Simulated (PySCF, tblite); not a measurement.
**C₆H₁₁GeNO: geometry, infrared bands and NMR shifts**

Aim: predict the infrared bands and NMR shifts of C₆H₁₁GeNO (`C=C=C[C@@H](C=O)[GeH2][NH]C`).

The runs use tblite 0.8.0 and PySCF 2.14.0, with density-fitted response routines of our own; the level of theory stands in each step. All values are computed, except where a source is named. Atoms count from 0, in the outputs and in this text.

## Step 1: The starting structure

20 atoms, charge 0, multiplicity 1; geometry from: force field or distance geometry start.

Bonds of the start (Å): C0–C1 1.30, C1–C2 1.32, C2–C3 1.46, C3–C4 1.49, C4–O5 1.23, C3–Ge6 1.94, Ge6–N7 1.85, N7–C8 1.44, C0–H9 1.07, C0–H10 1.07, C2–H11 1.05, C3–H12 1.13, C4–H13 1.09, Ge6–H14 1.54, Ge6–H15 1.55, N7–H16 1.05, C8–H17 1.11, C8–H18 1.11, C8–H19 1.12.

## Step 2: Optimising the geometry with GFN2-xTB

Job settings and geometry (Å):

```
{"job": {"kind": "relax", "xc": "GFN2-xTB", "basis": "xTB"}, "charge": 0, "multiplicity": 1}
C     -4.077000     0.918300    -0.462400
C     -2.816800     0.717600    -0.703400
C     -1.530700     0.492100    -0.901100
C     -0.815200    -0.155400     0.193900
C     -0.786400    -1.630800    -0.020800
O      0.268200    -2.245600    -0.144600
Ge     0.956900     0.608200     0.432800
N      2.248200    -0.584300    -0.142200
C      3.583900    -0.095300     0.089200
H     -4.749500     0.141100    -0.745000
H     -4.329400     1.851300    -0.006300
H     -1.148400     0.799800    -1.828900
H     -1.355400     0.022900     1.166200
H     -1.681600    -2.238800    -0.112100
H      1.120300     1.963600    -0.288500
H      1.162200     0.844500     1.955200
H      2.176000    -1.509300     0.359700
H      4.195900    -0.871900     0.586300
H      3.501600     0.829300     0.702700
H      4.072200     0.153500    -0.882400
```

Started as:

```bash
OMP_NUM_THREADS=1 python probes_run.py task.json out
```

The driver reads the jobs from task.json and runs them one after another.

The program printed:

```text
step      E/eV     max force
  0    -740.87114    3.350
  1    -741.04619    3.359
  2    -741.15366    2.030
  3    -741.21860    1.400
  4    -741.29773    1.129
  5    -741.39438    0.756
  6    -741.44851    0.672
  7    -741.49100    0.368
  8    -741.51019    0.329
  9    -741.52909    0.330
 10    -741.54980    0.370
 11    -741.57265    0.343
 12    -741.59027    0.243
 13    -741.60089    0.179
 14    -741.60785    0.203
 15    -741.61478    0.197
 16    -741.62144    0.179
 17    -741.62676    0.149
 18    -741.63061    0.137
 19    -741.63345    0.124
 20    -741.63595    0.132
 21    -741.63815    0.151
 22    -741.64007    0.104
 23    -741.64177    0.087
 24    -741.64366    0.088
 25    -741.64538    0.091
 26    -741.64740    0.108
 27    -741.64897    0.114
 28    -741.65040    0.098
 29    -741.65186    0.078
 30    -741.65353    0.087
 31    -741.65521    0.097
 32    -741.65702    0.110
 33    -741.65929    0.121
 34    -741.66221    0.155
 35    -741.66528    0.109
 36    -741.66777    0.142
 37    -741.66928    0.225
 38    -741.67117    0.123
 39    -741.67399    0.101
 40    -741.67778    0.166
 41    -741.68022    0.209
 42    -741.68348    0.184
 43    -741.68721    0.122
 44    -741.69174    0.180
 45    -741.69603    0.202
 46    -741.70113    0.299
 47    -741.70650    0.214
 48    -741.70734    0.622
 49    -741.71462    0.177
 50    -741.71757    0.119
 51    -741.72129    0.149
 52    -741.72390    0.120
 53    -741.72794    0.159
 54    -741.73162    0.154
 55    -741.73506    0.150
 56    -741.73826    0.139
 57    -741.74167    0.144
 58    -741.74521    0.185
 59    -741.74881    0.158
 60    -741.75214    0.166
 61    -741.75316    0.322
 62    -741.75804    0.190
 63    -741.76140    0.151
 64    -741.76767    0.183
 65    -741.77136    0.257
 66    -741.77587    0.302
 67    -741.78106    0.185
 68    -741.78460    0.127
 69    -741.78655    0.125
 70    -741.78782    0.107
 71    -741.78898    0.086
 72    -741.79019    0.077
 73    -741.79102    0.082
 74    -741.79187    0.081
 75    -741.79275    0.067
 76    -741.79370    0.091
 77    -741.79467    0.113
 78    -741.79568    0.110
 79    -741.79666    0.070
 80    -741.79759    0.056
 81    -741.79840    0.070
 82    -741.79918    0.092
 83    -741.79996    0.085
 84    -741.80070    0.060
 85    -741.80134    0.066
 86    -741.80189    0.071
 87    -741.80239    0.070
 88    -741.80291    0.055
 89    -741.80350    0.057
 90    -741.80419    0.061
 91    -741.80506    0.064
 92    -741.80608    0.077
 93    -741.80711    0.080
 94    -741.80798    0.069
 95    -741.80865    0.080
 96    -741.80919    0.065
 97    -741.80963    0.056
 98    -741.81002    0.043
 99    -741.81046    0.068
100    -741.81107    0.092
101    -741.81183    0.080
102    -741.81251    0.075
103    -741.81303    0.063
104    -741.81343    0.051
105    -741.81383    0.071
106    -741.81432    0.071
107    -741.81491    0.070
108    -741.81569    0.129
109    -741.81671    0.111
110    -741.81793    0.119
111    -741.81931    0.166
112    -741.82015    0.109
113    -741.82145    0.068
114    -741.82280    0.100
115    -741.82394    0.094
116    -741.82505    0.103
117    -741.82616    0.098
118    -741.82737    0.110
119    -741.82843    0.073
120    -741.82915    0.059
121    -741.82975    0.061
122    -741.83020    0.056
123    -741.83045    0.046
124    -741.83061    0.038
125    -741.83076    0.029
126    -741.83091    0.034
127    -741.83104    0.038
128    -741.83113    0.029
129    -741.83124    0.027
130    -741.83138    0.033
131    -741.83154    0.027
132    -741.83169    0.026
133    -741.83181    0.023
134    -741.83191    0.025
135    -741.83201    0.027
136    -741.83212    0.023
137    -741.83224    0.026
138    -741.83238    0.025
139    -741.83253    0.026
140    -741.83275    0.032
141    -741.83311    0.048
142    -741.83371    0.069
143    -741.83448    0.073
144    -741.83518    0.070
145    -741.83567    0.077
146    -741.83608    0.048
147    -741.83650    0.048
148    -741.83731    0.094
149    -741.83796    0.087
150    -741.83890    0.076
151    -741.83973    0.106
152    -741.83667    0.319
153    -741.84091    0.098
154    -741.84164    0.069
155    -741.84274    0.171
156    -741.84457    0.097
157    -741.84563    0.073
158    -741.84613    0.195
159    -741.84828    0.097
160    -741.84896    0.107
161    -741.84993    0.101
162    -741.85072    0.053
163    -741.85228    0.122
164    -741.85365    0.114
165    -741.85527    0.158
166    -741.85795    0.131
167    -741.85857    0.228
168    -741.85993    0.142
169    -741.86052    0.171
170    -741.86174    0.060
171    -741.86288    0.089
172    -741.86354    0.080
173    -741.86400    0.050
174    -741.86434    0.053
175    -741.86456    0.049
176    -741.86473    0.025
177    -741.86490    0.023
178    -741.86502    0.036
179    -741.86513    0.023
180    -741.86521    0.020
181    -741.86526    0.021
182    -741.86530    0.019
183    -741.86535    0.023
184    -741.86539    0.026
185    -741.86543    0.019
186    -741.86551    0.024
187    -741.86562    0.032
188    -741.86578    0.040
189    -741.86597    0.052
190    -741.86614    0.057
191    -741.86629    0.051
192    -741.86643    0.039
193    -741.86657    0.026
194    -741.86667    0.022
195    -741.86675    0.019
196    -741.86682    0.020
197    -741.86690    0.020
198    -741.86698    0.021
199    -741.86704    0.022
200    -741.86712    0.023
201    -741.86723    0.028
202    -741.86738    0.030
203    -741.86758    0.029
204    -741.86779    0.036
205    -741.86799    0.042
206    -741.86816    0.040
207    -741.86830    0.027
208    -741.86841    0.033
209    -741.86849    0.019
210    -741.86853    0.013
211    -741.86855    0.012
212    -741.86856    0.009
```

Hardware: 1 thread of Arm Neoverse V1, shared host.

Along the way: (not every step is listed)

```
step  energy from step 0 (eV)  largest force (eV/Å)
   0                   0.0000                3.3500
   1                  -0.1751                3.3589
   2                  -0.2825                2.0295
   3                  -0.3475                1.3997
   4                  -0.4266                1.1289
   5                  -0.5232                0.7559
   6                  -0.5774                0.6723
   7                  -0.6199                0.3678
   8                  -0.6390                0.3287
  27                  -0.7778                0.1138
  46                  -0.8300                0.2993
  65                  -0.9002                0.2573
  84                  -0.9296                0.0605
 103                  -0.9419                0.0634
 122                  -0.9591                0.0559
 141                  -0.9620                0.0475
 160                  -0.9778                0.1068
 179                  -0.9940                0.0233
 198                  -0.9958                0.0210
 207                  -0.9972                0.0275
 208                  -0.9973                0.0330
 209                  -0.9973                0.0193
 210                  -0.9974                0.0132
 211                  -0.9974                0.0120
 212                  -0.9974                0.0088
```

Close pairs (by a distance rule), those that changed most:

```
   bond  before (Å)  after (Å)  change (Å)
 C3–Ge6       1.944      2.030      +0.086
 N7–H16       1.055      1.012      -0.042
 C3–H12       1.126      1.091      -0.036
Ge6–H15       1.554      1.519      -0.035
Ge6–H14       1.544      1.510      -0.034
 C2–H11       1.050      1.084      +0.034
 Ge6–N7       1.849      1.819      -0.030
  C2–C3       1.460      1.489      +0.030
```

The final coordinates are the input of the step that follows.

## Step 3: Infrared spectrum with GFN2-xTB

Job settings and geometry (Å):

```
{"job": {"kind": "ir", "xc": "GFN2-xTB", "basis": "xTB"}, "charge": 0, "multiplicity": 1}
C     -3.493205     1.581506    -0.840807
C     -2.497802     0.755191    -0.810009
C     -1.509848    -0.086717    -0.757200
C     -0.987826    -0.666037     0.511435
C     -0.612180    -2.089005     0.441982
O     -0.433266    -2.796495     1.402701
Ge     0.772067     0.199409     1.035606
N      1.956714    -0.201592    -0.285735
C      3.235764     0.483688    -0.412064
H     -4.512295     1.242217    -0.943513
H     -3.348828     2.648784    -0.777718
H     -1.005356    -0.396816    -1.664750
H     -1.661123    -0.487811     1.351046
H     -0.441264    -2.473928    -0.585163
H      0.634375     1.701818     0.979689
H      1.143689    -0.241309     2.441332
H      2.068523    -1.189888    -0.475086
H      3.999323     0.108541     0.276772
H      3.080656     1.542100    -0.207401
H      3.606736     0.377023    -1.432791
```

The program printed:

```text
mode    cm-1     km/mol
  1      27.3      0.72
  2      42.1      1.13
  3      64.4      9.60
  4      68.2      1.48
  5      95.8      0.12
  6     130.0      0.83
  7     165.4      3.78
  8     185.1      7.20
  9     196.1      2.29
 10     259.2      8.04
 11     297.8      1.24
 12     322.8      3.92
 13     409.2     16.67
 14     430.8     50.58
 15     500.6     48.34
 16     512.2     61.32
 17     559.9     15.37
 18     587.7     14.56
 19     603.2    136.70
 20     631.8    176.71
 21     690.0    152.11
 22     794.5    179.71
 23     842.0     10.32
 24     853.6     35.47
 25     913.9      9.85
 26     972.1      0.31
 27    1012.1    109.12
 28    1050.5     46.12
 29    1073.3     29.75
 30    1090.3     55.41
 31    1107.1     38.01
 32    1113.4     33.46
 33    1156.1      5.59
 34    1187.4      2.41
 35    1322.2     34.81
 36    1333.1      5.10
 37    1383.6     19.79
 38    1418.7      3.25
 39    1444.6     10.29
 40    1484.6      5.29
 41    1498.0      3.41
 42    1731.8    398.01
 43    1836.7    343.36
 44    1950.3    444.98
 45    2086.4    105.20
 46    2721.8    136.97
 47    2918.8     65.65
 48    2961.5     14.36
 49    2979.2     53.40
 50    3008.8     22.87
 51    3017.1     21.77
 52    3067.9     23.04
 53    3073.0     15.63
 54    3383.2      7.20
```

Hardware: 1 thread of Arm Neoverse V1, shared host.

The strongest bands and the atoms that carry them (share of the mass-weighted mode):

```
cm⁻¹  km/mol                                  atoms
 603   136.7  C3 15 %, H16 15 %, H14 15 %, H15 11 %
 632   176.7                      H15 30 %, C3 19 %
 690   152.1  H14 42 %, H16 21 %, N7 15 %, H15 13 %
 794   179.7                     H14 57 %, H15 40 %
1732   398.0                       C4 60 %, O5 38 %
1837   343.4                               H15 90 %
1950   445.0                               H14 90 %
2722   137.0                               H13 94 %
```

## Step 4: Shielding tensors: PBE0/pcSseg-1

Same as in step 3 but for these lines:

```diff
@@ -1,2 +1,2 @@
-{"job": {"kind": "ir", "xc": "GFN2-xTB", "basis": "xTB"}, "charge": 0, "multiplicity": 1}
+{"job": {"kind": "nmr", "xc": "PBE0", "basis": "pcSseg-1"}, "charge": 0, "multiplicity": 1}
 C     -3.493205     1.581506    -0.840807
```

Method: GIAO PBE0/pcSseg-1 NMR shielding, non-relativistic, gas phase.

The program printed:

```text
coarse grid: 75992 points
cycle   1  E = -2441.0097211456  dE =  5.542e-01  |g| = 1.200e+00  |ddm| = 4.319e+00
cycle   2  E = -2440.5311997366  dE =  4.785e-01  |g| = 1.942e+00  |ddm| = 2.980e+00
cycle   3  E = -2441.1711205793  dE = -6.399e-01  |g| = 4.203e-01  |ddm| = 2.526e+00
cycle   4  E = -2441.2023314854  dE = -3.121e-02  |g| = 1.052e-01  |ddm| = 4.149e-01
cycle   5  E = -2441.2038478859  dE = -1.516e-03  |g| = 3.805e-02  |ddm| = 1.079e-01
cycle   6  E = -2441.2041735156  dE = -3.256e-04  |g| = 9.914e-03  |ddm| = 3.600e-02
cycle   7  E = -2441.2041942290  dE = -2.071e-05  |g| = 2.831e-03  |ddm| = 1.108e-02
cycle   8  E = -2441.2041958935  dE = -1.664e-06  |g| = 9.359e-04  |ddm| = 3.019e-03
final grid: 161584 points
cycle   9  E = -2441.2041957220  dE =  3.272e-07  |g| = 1.744e-03  |ddm| = 4.623e-03
cycle  10  E = -2441.2041938164  dE =  1.906e-06  |g| = 3.404e-03  |ddm| = 4.521e-03
cycle  11  E = -2441.2041964048  dE = -2.588e-06  |g| = 3.115e-04  |ddm| = 3.118e-03
cycle  12  E = -2441.2041964235  dE = -1.866e-08  |g| = 3.105e-05  |ddm| = 2.750e-04
cycle  13  E = -2441.2041964237  dE = -1.946e-10  |g| = 1.147e-05  |ddm| = 4.103e-05
converged SCF energy = -2441.2041964237

GIAO shielding tensors (ppm)
atom      isotropic    diamagn.    paramagn.     s11        s22        s33       span
  0 C      107.003     261.322    -154.319     18.691    132.073    170.247    151.556
  1 C      -33.321     262.394    -295.715    -65.419    -39.527      4.982     70.402
  2 C       95.292     260.334    -165.042     10.645    113.678    161.551    150.906
  3 C      133.024     255.469    -122.444    107.875    136.572    154.626     46.750
  4 C      -19.519     250.937    -270.456   -112.495    -31.799     85.737    198.232
  5 O     -341.276     397.687    -738.963   -960.429   -416.996    353.597   1314.025
  6 Ge    1337.432    2758.476   -1421.045   1278.340   1314.231   1419.724    141.384
  7 N      258.434     326.840     -68.406    217.410    251.958    305.935     88.526
  8 C      150.577     240.504     -89.927    127.204    137.384    187.144     59.940
  9 H       26.611      27.205      -0.594     24.483     25.006     30.345      5.862
 10 H       26.658      31.932      -5.273     24.448     25.229     30.299      5.851
 11 H       25.525      31.696      -6.170     22.838     25.431     28.308      5.470
 12 H       28.430      34.251      -5.820     24.639     27.786     32.866      8.227
 13 H       21.722      30.279      -8.557     18.812     21.102     25.251      6.439
 14 H       27.162      31.952      -4.790     21.884     22.443     37.160     15.277
 15 H       26.256      31.065      -4.809     19.753     21.184     37.832     18.079
 16 H       32.202      35.649      -3.447     21.316     32.575     42.716     21.400
 17 H       28.859      26.506       2.353     23.291     26.522     36.765     13.474
 18 H       29.263      28.729       0.534     24.834     27.345     35.608     10.774
 19 H       28.588      27.424       1.163     23.209     26.275     36.278     13.070
```

Run time: 77 s. Hardware: 1 thread of Arm Neoverse V1, shared host; peak memory 1 GiB.

The references, computed at this level on geometries of the same kind, shield at (ppm): ¹H TMS 31.72, ¹³C TMS 186.9, ¹⁵N NH3 267.7, ¹⁷O H2O 336.1, ⁷³Ge GeMe4 1331. Their shielding less the atom's gives the shift. The references are single molecules in the gas phase, so shifts against H2O, NH3, PH3, H3PO4 or CFCl3 are not on the usual liquid scales and can be off by tens of ppm. Atoms listed in one row are averaged.

```
        atoms                                              environment  σ (ppm)  δ (ppm)
           C1                              central carbon of an allene    -33.3    220.2
           C4                                 aldehyde carbonyl carbon    -19.5    206.4
           C2                terminal carbon of a cumulated C=C=C unit     95.3     91.6
           C0                terminal carbon of a cumulated C=C=C unit    107.0     79.9
           C3                     sp3 CH bonded to Ge, α to a carbonyl    133.0     53.9
           C8                                methyl carbon bonded to N    150.6     36.3
          H13                  hydrogen on an aldehyde carbonyl carbon    21.72    10.00
          H11  hydrogen on a terminal carbon of a cumulated C=C=C unit    25.53     6.19
          H15                   hydrogen on a germanium bonded to C, N    26.26     5.46
      H9, H10  hydrogen on a terminal carbon of a cumulated C=C=C unit    26.63     5.08
          H14                   hydrogen on a germanium bonded to C, N    27.16     4.55
          H12      hydrogen on an sp3 CH bonded to Ge, α to a carbonyl    28.43     3.29
H17, H18, H19                  hydrogen on a methyl carbon bonded to N    28.90     2.81
          H16                   hydrogen on a nitrogen bonded to C, Ge    32.20    -0.49
           O5                                          aldehyde oxygen   -341.3    677.4
          Ge6                            germanium bonded to C, N, 2 H     1337       -6
           N7                              nitrogen bonded to C, Ge, H    258.4      9.3
```

The run also stored atomic charges by several schemes (e):

```
atoms  Mulliken    IAO  Hirshfeld  ESP fit
   C0     -0.14  -0.36      -0.11    -0.58
   C1     -0.12   0.02       0.00     0.19
   C2     -0.13  -0.20      -0.07    -0.31
   C3     -0.54  -0.38      -0.10    -0.30
   C4      0.31   0.26       0.12     0.53
   O5     -0.37  -0.41      -0.24    -0.50
  Ge6      0.66   0.78       0.39     0.39
   N7     -0.76  -0.64      -0.25    -0.55
   C8     -0.09  -0.30      -0.07    -0.18
```

Mayer bond orders: C0–C1 2.09, C1–C2 1.92, C2–C3 0.97, C3–C4 0.97, C4–O5 1.97, C3–Ge6 0.80, Ge6–N7 0.89, N7–C8 0.97.

The fields below are evaluated on a grid from the run's orbitals.

Frontier orbitals at PBE0/pcSseg-1, with the share of their density that lies nearest to each atom:

```
orbital  energy (eV)                    lies on
   HOMO        -6.75   N7 44 %; H15 9 %; O5 7 %
   LUMO        -0.92  C4 34 %; O5 25 %; H13 8 %
```

ELF in a plane through or near 6 of the atoms.

Ten even steps from '0' (0.00) to '9' (0.99):
```
0000000000000000000000000000
0000000000000000000000000000
0000000000000000000000000000
0000000000000000000000000000
0000000010000000000021000000
0000000277200000000277200000
0000000488200000110387300000
0000012455110001565645773000
0000278567684004783748999000
0000499766285005583257998000
0000044028751137558620240000
0000000038710245754310000000
0000000003101477410000000000
0000000000004384300000000000
0000000000013555300000000000
0000000000026764200000000000
0000000000016763000000000000
0000000000001220000000000000
0000000000000000000000000000
0000000000000000000000000000
```
The map spans 14.6 Å across and 11.5 Å up, centred on the molecule. Atoms in the plane (x, y in Å): C1 (2.6, 0.6), C2 (1.5, -0.1), C4 (0.3, -2.2), N7 (-1.9, 0.2), C8 (-3.1, 1.1), H9 (4.7, 0.8).

log10 of the density (e/Å³) in the same plane.

Ten even steps from ' ' (-4.0) to '@' (1.4):
```
                                                        
                                                        
                                                        
                                        ....            
          ....::----::..          ..::------::..        
        ..::--==++==--::........::::--==++++==--..      
        ::--==******==--::::::----====++****++==::..    
      ..--==++####**++++==----====++**######**++--..    
      ..--++**##@@####**++====++**############**==::    
      ..--++**####%%@@##**++++**####%%####****++==::    
      ..::======++######++++**########**++====--::..    
        ..::::--++****++++++**####**++====--::....      
              ::--======++**####**++==--::..            
                ..::--==++##@@##++==--::..              
                  ..::==**####**++--::..                
                    ::==**####**==--..                  
                    ..--++++++==--..                    
                      ::--====--..                      
                        ......                          
                                                        
```
The map spans 14.6 Å across and 11.5 Å up, centred on the molecule. Atoms in the plane (x, y in Å): C1 (2.6, 0.6), C2 (1.5, -0.1), C4 (0.3, -2.2), N7 (-1.9, 0.2), C8 (-3.1, 1.1), H9 (4.7, 0.8).

On the surface of density 0.002 e/bohr³ the electrostatic potential runs from -1.64 V near O5 to 1.39 V near H16.

## Step 5: What came out

| quantity | value |
| --- | --- |
| strongest single infrared mode (GFN2-xTB) | 1950 cm⁻¹, 445 km/mol |
| zero-point energy (GFN2-xTB) | 92.3 kcal/mol |
| ¹³C shifts against TMS (PBE0/pcSseg-1) | 220.2, 206.4, 91.6, 79.9, 53.9, 36.3 ppm |
| ¹H shifts against TMS (PBE0/pcSseg-1, means over atoms taken as alike) | 10.00, 6.19, 5.46, 5.08, 4.55, 3.29, 2.81, -0.49 ppm |
| ¹⁷O shifts against H2O (PBE0/pcSseg-1) | 677.4 ppm |
| ⁷³Ge shifts against GeMe4 (PBE0/pcSseg-1) | -6 ppm |
| ¹⁵N shifts against NH3 (PBE0/pcSseg-1) | 9.3 ppm |
| surface potential, least and greatest | -1.64 V and 1.39 V |

What this shows: Relaxing lowered the energy by 0.997 eV in 212 steps; the close pair that moved most is C3–Ge6, from 1.944 to 2.030 Å. All 54 modes are real, so the xTB geometry is a minimum. The strongest single mode, at 1950 cm⁻¹, moves mainly H14. Unscaled tight-binding wavenumbers are off by several per cent, some by more. Its intensities can rank the bands wrongly. C1 (central carbon of an allene) lies farthest downfield among carbon, at 220.2 ppm; the central sp carbon of an allene is among the most deshielded carbons of hydrocarbons. The most deshielded hydrogen is H13 (hydrogen on an aldehyde carbonyl carbon), at 10.00 ppm: deshielded by the polar, anisotropic C=O bond. At PBE0/pcSseg-1: Shielding is most anisotropic at O5 (span 1314 ppm, paramagnetic term -739 ppm). At PBE0/pcSseg-1, counted by nearest atom on the grid, the HOMO lies on N7 44 %; H15 9 %, the LUMO on C4 34 %; O5 25 %. Spin-orbit coupling is left out, which matters for shieldings and couplings at and beside the heavy atoms.
